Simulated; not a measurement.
# ZrIn2S2: from a guess to a relaxed structure

Where does this trial cell of ZrIn2S2 go when cell and atoms are let free?

Method: DFT PBE, scalar-relativistic, plane waves, PAW.

### 1 Starting point

Symmetry: P6_3/mmc, No. 194, hexagonal system. The conventional cell has a = 4.047 Å, b = 4.047 Å, c = 17.212 Å, α = 90.00°, β = 90.00°, γ = 120.00°. Around Zr (site symmetry -3m) lie 6 In at 2.98 Å. In (site symmetry 3m) has 3 S at 2.59 Å and 3 Zr at 2.98 Å in its first shell of neighbours. S (site symmetry 3m) has 3 In at 2.59 Å and 1 S at 2.66 Å in its first shell of neighbours.

As a file:

```cif
data_structure
_symmetry_space_group_name_H-M 'P 1'
_symmetry_Int_Tables_number 1
_cell_length_a 4.0474
_cell_length_b 4.0474
_cell_length_c 17.2118
_cell_angle_alpha 90.000
_cell_angle_beta 90.000
_cell_angle_gamma 120.000
_cell_volume 244.18
loop_
_atom_site_label
_atom_site_type_symbol
_atom_site_fract_x
_atom_site_fract_y
_atom_site_fract_z
_atom_site_occupancy
Zr1 Zr 0.00000 0.00000 0.50000 1
Zr2 Zr 0.00000 0.00000 0.00000 1
In1 In 0.33333 0.66667 0.39253 1
In2 In 0.66667 0.33333 0.89253 1
In3 In 0.33333 0.66667 0.10747 1
In4 In 0.66667 0.33333 0.60747 1
S1 S 0.66667 0.33333 0.32729 1
S2 S 0.33333 0.66667 0.82729 1
S3 S 0.66667 0.33333 0.17271 1
S4 S 0.33333 0.66667 0.67271 1
```

The cell is invented: species swapped into a database cell of EuIn2As2 (P6_3/mmc, No. 194), with Zr on the Eu sites, S on the In sites and In on the As sites. Lengths come from tabulated atomic sizes and are only a guess.

### 2 The guess as it stands, on a coarse mesh

input.yaml

```yaml
crystal:
  lattice:
    - [4.04742845, 0.0, 0.0]
    - [-2.02371423, 3.50517586, 0.0]
    - [0.0, 0.0, 17.21179152]
  atoms:
    - { symbol: Zr, position: [0.0, 0.0, 0.5] }
    - { symbol: Zr, position: [0.0, 0.0, 0.0] }
    - { symbol: In, position: [0.33333333, 0.66666667, 0.39252999] }
    - { symbol: In, position: [0.66666667, 0.33333333, 0.89252999] }
    - { symbol: In, position: [0.33333333, 0.66666667, 0.10747001] }
    - { symbol: In, position: [0.66666667, 0.33333333, 0.60747001] }
    - { symbol: S, position: [0.66666667, 0.33333333, 0.32729] }
    - { symbol: S, position: [0.33333333, 0.66666667, 0.82729] }
    - { symbol: S, position: [0.66666667, 0.33333333, 0.17271] }
    - { symbol: S, position: [0.33333333, 0.66666667, 0.67271] }
basis:
  ecutwfc: 420
kpoints:
  mp_grid: { grid: [6, 6, 1] }
hamiltonian:
  xc: pbe
scf:
  occupations: { method: gaussian, width: 0.1 }
  lower_state_search: "off"
output:
  forces: true
  stress: true
  eigenvalues: true
```

On the command line:

```console
> dft run input.yaml --threads 1 --pin off --max-ram 2560MiB --backend cpu --events-out ev --progress --plain --runs-dir out
```

The log of the run (excerpt; [...] marks lines left out):

```text
[...]
SCF converged after 8 iterations
Free energy (F): -34366.341162 eV
[...]
E sigma→0 (E₀):  -34366.310576 eV
Entropy (-TS):   -0.061172 eV (-6.117 meV/atom)
Fermi energy:    9.303533 eV
[...]
--- Forces (eV/Å), atoms counted from 1 ---
  atom   1  Zr    -0.00000000     0.00000000     0.00000000
  atom   2  Zr     0.00000000    -0.00000000    -0.00000000
  atom   3  In    -0.00000000     0.00000000     0.06192370
  atom   4  In    -0.00000000     0.00000000     0.06192370
  atom   5  In    -0.00000000     0.00000000    -0.06192370
  atom   6  In     0.00000000     0.00000000    -0.06192370
  atom   7  S     -0.00000000    -0.00000000    -0.43598922
  atom   8  S      0.00000000     0.00000000    -0.43598922
[...]
--- Stress (GPa, compression-positive) ---
        0.483623       0.000000       0.000000
        0.000000       0.483623       0.000000
        0.000000       0.000000       9.718430
  P = ⅓ Tr σ = 3.5619 GPa (35.619 kbar)
--- Band table (eV; the first three rows and the last of 7) ---
[...]
```

Run time: 6.4 s. Hardware: 1 thread of Arm Neoverse V2, shared host; peak memory 0.49 GiB.

Read-out: pressure 3.6 GPa, largest force 0.44 eV/Å, gap on this mesh none (metal). A cheap, loose relaxation comes first.

(Part 1 of 4 ends here.)
